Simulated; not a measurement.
**Ga started on a Cu site in zincblende CuI, 64 atoms, charge +2**

Aim: let the atoms about the defect relax, then read the frontier levels by PBEsol, HSE06 and r²SCAN.

Program: an electronic-structure code, PAW, plane waves. These are calculated values, not measurements.

### 1 Starting point

64 atoms (31 Cu, 1 Ga, 32 I); a = 11.882 Å, b = 11.882 Å, c = 11.882 Å, α = 90.00°, β = 90.00°, γ = 90.00°. All atoms were shaken off their sites by about 0.02 Å along each axis. Defect site 1: (0.500, 0.500, 0.500).

The runs, in order: (2) PBEsol relaxation at the single k point (¼, ¼, ¼), on 1 × NVIDIA GB200 with 8 threads of Arm Neoverse-V2; (3) HSE06 single point at the single k point (¼, ¼, ¼), on 1 × NVIDIA GB200 with 8 threads of Arm Neoverse-V2; (4) r²SCAN single point at the single k point (¼, ¼, ¼), on 1 × NVIDIA GB200 with 8 threads of Arm Neoverse-V2.

### 2 Relaxing the atoms with PBEsol

Contents of in.yaml:

```yaml
crystal:
  lattice:
    - [11.881670, 0.000000, 0.000000]
    - [0.000000, 11.881670, 0.000000]
    - [0.000000, 0.000000, 11.881670]
  atoms:
    - { symbol: Cu, position: [0.999593, 0.998859, 0.997966] }
    - { symbol: Cu, position: [0.001778, 0.999222, 0.498295] }
    - { symbol: Cu, position: [0.999932, 0.499635, 0.999483] }
    - { symbol: Cu, position: [0.998132, 0.501414, 0.501898] }
    - { symbol: Cu, position: [0.498404, 0.999724, 0.003066] }
    - { symbol: Cu, position: [0.500018, 0.002800, 0.499736] }
    - { symbol: Cu, position: [0.502287, 0.502894, 0.999571] }
    - { symbol: Cu, position: [0.247984, 0.249585, 0.000298] }
    - { symbol: Cu, position: [0.251534, 0.249294, 0.497638] }
    - { symbol: Cu, position: [0.252824, 0.751418, 0.999935] }
    - { symbol: Cu, position: [0.249737, 0.746644, 0.499392] }
    - { symbol: Cu, position: [0.751381, 0.249951, 0.997567] }
    - { symbol: Cu, position: [0.750444, 0.251669, 0.502891] }
    - { symbol: Cu, position: [0.749635, 0.750140, 0.000298] }
    - { symbol: Cu, position: [0.750895, 0.749043, 0.501606] }
    - { symbol: Cu, position: [0.252573, 0.998792, 0.250186] }
    - { symbol: Cu, position: [0.247845, 0.000115, 0.749379] }
    - { symbol: Cu, position: [0.251855, 0.496161, 0.249132] }
    - { symbol: Cu, position: [0.249048, 0.500527, 0.751180] }
    - { symbol: Cu, position: [0.748413, 0.002176, 0.248998] }
    - { symbol: Cu, position: [0.751228, 0.001637, 0.749535] }
    - { symbol: Cu, position: [0.748848, 0.501037, 0.250499] }
    - { symbol: Cu, position: [0.748409, 0.500345, 0.748410] }
    - { symbol: Cu, position: [0.003504, 0.247972, 0.251706] }
    - { symbol: Cu, position: [0.997501, 0.252330, 0.750765] }
    - { symbol: Cu, position: [0.997697, 0.751893, 0.248034] }
    - { symbol: Cu, position: [0.998894, 0.749368, 0.752927] }
    - { symbol: Cu, position: [0.499144, 0.248535, 0.251786] }
    - { symbol: Cu, position: [0.500589, 0.249747, 0.751093] }
    - { symbol: Cu, position: [0.500935, 0.752981, 0.249423] }
    - { symbol: Cu, position: [0.497351, 0.749552, 0.747234] }
    - { symbol: Ga, position: [0.500832, 0.498300, 0.499076] }
    - { symbol: I, position: [0.122572, 0.126438, 0.123731] }
    - { symbol: I, position: [0.127269, 0.123185, 0.623883] }
    - { symbol: I, position: [0.124267, 0.626277, 0.120747] }
    - { symbol: I, position: [0.125266, 0.626347, 0.624428] }
    - { symbol: I, position: [0.624039, 0.127614, 0.125095] }
    - { symbol: I, position: [0.625017, 0.126197, 0.623826] }
    - { symbol: I, position: [0.623337, 0.625625, 0.128859] }
    - { symbol: I, position: [0.623021, 0.625602, 0.621329] }
    - { symbol: I, position: [0.375005, 0.377704, 0.128429] }
    - { symbol: I, position: [0.379168, 0.374541, 0.624172] }
    - { symbol: I, position: [0.373126, 0.874564, 0.125274] }
    - { symbol: I, position: [0.374467, 0.873657, 0.624219] }
    - { symbol: I, position: [0.875538, 0.373596, 0.124787] }
    - { symbol: I, position: [0.874527, 0.372036, 0.623948] }
    - { symbol: I, position: [0.875406, 0.878003, 0.128178] }
    - { symbol: I, position: [0.875902, 0.876367, 0.624292] }
    - { symbol: I, position: [0.374069, 0.120851, 0.372979] }
    - { symbol: I, position: [0.375087, 0.120769, 0.875733] }
    - { symbol: I, position: [0.376855, 0.628297, 0.375047] }
    - { symbol: I, position: [0.375227, 0.625059, 0.871147] }
    - { symbol: I, position: [0.872093, 0.123596, 0.376168] }
    - { symbol: I, position: [0.875690, 0.127745, 0.871887] }
    - { symbol: I, position: [0.870798, 0.624770, 0.375047] }
    - { symbol: I, position: [0.875018, 0.624676, 0.875938] }
    - { symbol: I, position: [0.124945, 0.374807, 0.376020] }
    - { symbol: I, position: [0.125452, 0.375573, 0.874284] }
    - { symbol: I, position: [0.128353, 0.878140, 0.373718] }
    - { symbol: I, position: [0.127133, 0.874642, 0.874898] }
    - { symbol: I, position: [0.624376, 0.373954, 0.377118] }
    - { symbol: I, position: [0.626001, 0.374379, 0.874117] }
    - { symbol: I, position: [0.623119, 0.875476, 0.373812] }
    - { symbol: I, position: [0.626012, 0.877965, 0.875872] }
  symmetry: { detect: false }
kpoints:
  mp_grid: { grid: [1, 1, 1], shift: [0.25, 0.25, 0.25] }
hamiltonian:
  xc: pbesol
total_charge: 2
scf:
  occupations: { method: fermi_dirac, width: 0.01 }
relax:
  f_tol: 0.03
  max_steps: 80
  escape_saddle: false
  adjacent_minimum: "off"
output:
  forces: true
  eigenvalues: true
  populations: true
  charged_corrections: { epsilon: 6.5 }
```

Run with:

```
dft run in.yaml --threads 8 --pin off --max-ram 118750MiB --runs-dir r --events-out ev --progress --plain --backend cuda --devices 0, --max-vram 170GiB
```

Only the run's report was kept, not its log:

| item | value |
| --- | --- |
| plane waves | 32795 |
| k points | 1 |
| bands | 687 |
| electrons | 1144 |
| SCF iterations of the last step | 12 |
| free energy (eV) | -445852.7417 |
| E at zero smearing (eV) | -445852.7415 |
| Fermi energy (eV) | 8.866 |
| largest force (eV/Å) | 0.032 on atom 61 |
| monopole term (eV) | 1.058 |

Run time: 5.8 s. Hardware: 1 × NVIDIA GB200 with 8 threads of Arm Neoverse-V2, shared host; peak host memory 2.2 GiB.

Recorded steps of the relaxation:

| accepted step | energy change (eV) | largest force component (eV/Å) | SCF cycles |
| --- | --- | --- | --- |
| 1 | 0.000 | 0.729 | 11 |
| 2 | -0.437 | 0.163 | 10 |
| 3 | -0.481 | 0.026 | 12 |

Largest shifts, less the median shift:

| atom | shift (Å) | dx | dy | dz |
| --- | --- | --- | --- | --- |
| I40 | 0.197 | 0.113 | 0.091 | 0.133 |
| I42 | 0.149 | -0.126 | -0.061 | 0.051 |
| I61 | 0.128 | 0.047 | -0.058 | -0.104 |
| I51 | 0.128 | -0.098 | 0.005 | -0.082 |
| Cu31 | 0.106 | -0.003 | 0.070 | 0.079 |
| Cu23 | 0.101 | 0.069 | -0.023 | 0.070 |
| Cu15 | 0.094 | 0.049 | 0.068 | -0.042 |
| Cu11 | 0.087 | -0.031 | 0.075 | 0.030 |

Distances from the placed atom Ga32:

| atom | before (Å) | after (Å) | own shift (Å) |
| --- | --- | --- | --- |
| I40 | 2.551 | 2.690 | 0.199 |
| I51 | 2.594 | 2.697 | 0.125 |
| I42 | 2.542 | 2.698 | 0.149 |
| I61 | 2.537 | 2.699 | 0.128 |

Spacing of the frontier levels at the single k point (¼, ¼, ¼): 0.15 eV (8.787 to 8.938 eV).

### 3 HSE06 on the final geometry

Contents of in.yaml:

```yaml
crystal:
  lattice:
    - [11.881670, 0.000000, 0.000000]
    - [0.000000, 11.881670, 0.000000]
    - [0.000000, 0.000000, 11.881670]
  atoms:
    - { symbol: Cu, position: [0.000324, 0.999795, 0.999742] }
    - { symbol: Cu, position: [0.000718, 0.000743, 0.499449] }
    - { symbol: Cu, position: [0.000532, 0.499840, 0.000672] }
    - { symbol: Cu, position: [0.000425, 0.501037, 0.500447] }
    - { symbol: Cu, position: [0.499630, 0.000815, 0.000199] }
    - { symbol: Cu, position: [0.500339, 0.001207, 0.499960] }
    - { symbol: Cu, position: [0.500879, 0.500977, 0.000107] }
    - { symbol: Cu, position: [0.248393, 0.248704, 0.000059] }
    - { symbol: Cu, position: [0.245952, 0.246536, 0.496731] }
    - { symbol: Cu, position: [0.249509, 0.751005, 0.999862] }
    - { symbol: Cu, position: [0.247342, 0.752878, 0.502045] }
    - { symbol: Cu, position: [0.751004, 0.249489, 0.999292] }
    - { symbol: Cu, position: [0.753306, 0.247438, 0.502676] }
    - { symbol: Cu, position: [0.751089, 0.751234, 0.000422] }
    - { symbol: Cu, position: [0.755171, 0.754657, 0.498224] }
    - { symbol: Cu, position: [0.249312, 0.999988, 0.249383] }
    - { symbol: Cu, position: [0.248795, 0.000255, 0.750164] }
    - { symbol: Cu, position: [0.246455, 0.496066, 0.245338] }
    - { symbol: Cu, position: [0.246690, 0.503128, 0.753935] }
    - { symbol: Cu, position: [0.750531, 0.000019, 0.249140] }
    - { symbol: Cu, position: [0.751150, 0.001166, 0.750957] }
    - { symbol: Cu, position: [0.753460, 0.502910, 0.246740] }
    - { symbol: Cu, position: [0.754386, 0.498300, 0.754421] }
    - { symbol: Cu, position: [0.000776, 0.248699, 0.249059] }
    - { symbol: Cu, position: [0.998921, 0.249952, 0.750770] }
    - { symbol: Cu, position: [0.999265, 0.751376, 0.248503] }
    - { symbol: Cu, position: [0.000763, 0.751287, 0.751493] }
    - { symbol: Cu, position: [0.496989, 0.246191, 0.245704] }
    - { symbol: Cu, position: [0.502349, 0.247511, 0.753136] }
    - { symbol: Cu, position: [0.502884, 0.754060, 0.247147] }
    - { symbol: Cu, position: [0.497302, 0.755302, 0.754058] }
    - { symbol: Ga, position: [0.502078, 0.502460, 0.501848] }
    - { symbol: I, position: [0.124235, 0.123910, 0.124251] }
    - { symbol: I, position: [0.124065, 0.124837, 0.625071] }
    - { symbol: I, position: [0.124416, 0.625522, 0.124224] }
    - { symbol: I, position: [0.124179, 0.625086, 0.624959] }
    - { symbol: I, position: [0.625332, 0.124412, 0.124078] }
    - { symbol: I, position: [0.624760, 0.124362, 0.624855] }
    - { symbol: I, position: [0.624914, 0.625056, 0.124097] }
    - { symbol: I, position: [0.632709, 0.633162, 0.632694] }
    - { symbol: I, position: [0.374472, 0.374296, 0.122354] }
    - { symbol: I, position: [0.368704, 0.369287, 0.628561] }
    - { symbol: I, position: [0.374073, 0.875003, 0.124032] }
    - { symbol: I, position: [0.374645, 0.875527, 0.623832] }
    - { symbol: I, position: [0.874758, 0.373655, 0.124212] }
    - { symbol: I, position: [0.875048, 0.375591, 0.624321] }
    - { symbol: I, position: [0.874712, 0.875253, 0.124433] }
    - { symbol: I, position: [0.876508, 0.876655, 0.626157] }
    - { symbol: I, position: [0.374246, 0.123615, 0.374208] }
    - { symbol: I, position: [0.373699, 0.124289, 0.874287] }
    - { symbol: I, position: [0.368791, 0.628617, 0.368272] }
    - { symbol: I, position: [0.375127, 0.624839, 0.875079] }
    - { symbol: I, position: [0.874530, 0.124314, 0.373821] }
    - { symbol: I, position: [0.875110, 0.124830, 0.874943] }
    - { symbol: I, position: [0.875236, 0.624838, 0.374780] }
    - { symbol: I, position: [0.876342, 0.626095, 0.876308] }
    - { symbol: I, position: [0.123017, 0.374638, 0.374305] }
    - { symbol: I, position: [0.124001, 0.373879, 0.874675] }
    - { symbol: I, position: [0.123989, 0.874653, 0.373763] }
    - { symbol: I, position: [0.125100, 0.875008, 0.874855] }
    - { symbol: I, position: [0.628537, 0.368967, 0.368515] }
    - { symbol: I, position: [0.624659, 0.375159, 0.874976] }
    - { symbol: I, position: [0.624797, 0.875349, 0.375378] }
    - { symbol: I, position: [0.625964, 0.876485, 0.876005] }
  symmetry: { detect: false }
kpoints:
  mp_grid: { grid: [1, 1, 1], shift: [0.25, 0.25, 0.25] }
hamiltonian:
  xc: hse06
total_charge: 2
scf:
  occupations: { method: fermi_dirac, width: 0.01 }
output:
  forces: true
  eigenvalues: true
  populations: true
  charged_corrections: { epsilon: 6.5 }
  eigenstates: { kpoints: [[0.25, 0.25, 0.25]], e_range: [-6.0, 6.0], localisation: true }
```

Run with:

```
dft run in.yaml --threads 8 --pin off --max-ram 118750MiB --runs-dir r --events-out ev --progress --plain --backend cuda --devices 0, --max-vram 170GiB
```

From the report of the run (the log itself wasn't saved):

| item | value |
| --- | --- |
| plane waves | 32795 |
| k points | 1 |
| bands | 687 |
| electrons | 1144 |
| SCF iterations | 32 |
| outer exchange loops | 3 |
| free energy (eV) | -449732.4616 |
| E at zero smearing (eV) | -449732.4616 |
| Fermi energy (eV) | 8.443 |
| largest force (eV/Å) | 0.674 on atom 40 |
| monopole term (eV) | 1.058 |

Run time: 69 s. Hardware: 1 × NVIDIA GB200 with 8 threads of Arm Neoverse-V2, shared host; peak host memory 6.5 GiB.

Spacing of the frontier levels at the single k point (¼, ¼, ¼): 0.86 eV (8.011 to 8.868 eV).

The states next to the gap (eigenstates.tsv), from the top filled level:

| level (eV) | spin | filling | atoms sharing it | main element | its share | largest atom |
| --- | --- | --- | --- | --- | --- | --- |
| -0.45 | both | 2.00 | 42.2 | Cu | 0.58 | – |
| -0.45 | both | 2.00 | 42.2 | Cu | 0.58 | – |
| -0.38 | both | 2.00 | 41.0 | Cu | 0.55 | – |
| -0.38 | both | 2.00 | 41.0 | Cu | 0.55 | – |
| -0.36 | both | 2.00 | 51.1 | Cu | 0.55 | – |
| 0.00 | both | 2.00 | 58.7 | Cu | 0.52 | – |
| 0.00 | both | 2.00 | 58.7 | Cu | 0.52 | – |
| 0.86 | both | 0.00 | 7.6 | I | 0.58 | Ga32 (0.26) |

The largest force by HSE06 is 0.67 eV/Å, on I40: the geometry is not this level's minimum.

### 4 r²SCAN on the same atoms

in.yaml: that of step 3 with these lines changed.

```diff
@@ -74,3 +74,3 @@
 hamiltonian:
-  xc: hse06
+  xc: r2scan
 total_charge: 2
```

Run with:

```
dft run in.yaml --threads 8 --pin off --max-ram 118750MiB --runs-dir r --events-out ev --progress --plain --backend cuda --devices 0, --max-vram 170GiB
```

From the report of the run (the log itself wasn't saved):

| item | value |
| --- | --- |
| plane waves | 42691 |
| k points | 1 |
| bands | 687 |
| electrons | 1144 |
| SCF iterations | 15 |
| free energy (eV) | -450284.0301 |
| E at zero smearing (eV) | -450284.0301 |
| Fermi energy (eV) | 8.886 |
| largest force (eV/Å) | 0.230 on atom 61 |
| monopole term (eV) | 1.058 |

It took 6.8 s on 1 × NVIDIA GB200 with 8 threads of Arm Neoverse-V2, shared host; peak host memory 4.6 GiB.

At the single k point (¼, ¼, ¼) the filled levels end at 8.766 eV and the empty ones begin at 8.998 eV, a spacing of 0.23 eV.

Frontier states and how far they spread:

| level (eV) | spin | filling | atoms sharing it | main element | its share | largest atom |
| --- | --- | --- | --- | --- | --- | --- |
| -0.39 | both | 2.00 | 37.9 | Cu | 0.71 | – |
| -0.39 | both | 2.00 | 37.9 | Cu | 0.71 | – |
| -0.32 | both | 2.00 | 35.8 | Cu | 0.68 | – |
| -0.32 | both | 2.00 | 35.8 | Cu | 0.68 | – |
| -0.31 | both | 2.00 | 45.6 | Cu | 0.68 | – |
| 0.00 | both | 2.00 | 54.5 | Cu | 0.63 | – |
| 0.00 | both | 2.00 | 54.4 | Cu | 0.63 | – |
| 0.23 | both | 0.00 | 10.1 | I | 0.53 | Ga32 (0.22) |

The largest force by r²SCAN is 0.23 eV/Å, on I61: the geometry is not this level's minimum.

### 5 What came out

```
             level         time  top filled to lowest empty (eV)
PBEsol, relaxation  5.8 s (GPU)                             0.15
             HSE06   69 s (GPU)                             0.86
            r²SCAN  6.8 s (GPU)                             0.23
```

```
     quantity                             value
   relaxation  3 recorded steps, 0.48 eV gained
largest shift                      0.20 Å (I40)
```

**What this shows.** Relaxation gains 0.48 eV, with shifts up to 0.20 Å (I40). At the same k points, PBEsol gives a spacing 0.71 eV smaller and r²SCAN gives a spacing 0.63 eV smaller than the 0.86 eV of HSE06. In a defect cell this spacing can involve defect levels, so it need not be the gap. The price of HSE06 is about 10 times the time of r²SCAN here. Spin–orbit coupling is left out, which matters for the band edges of the heavier elements here.
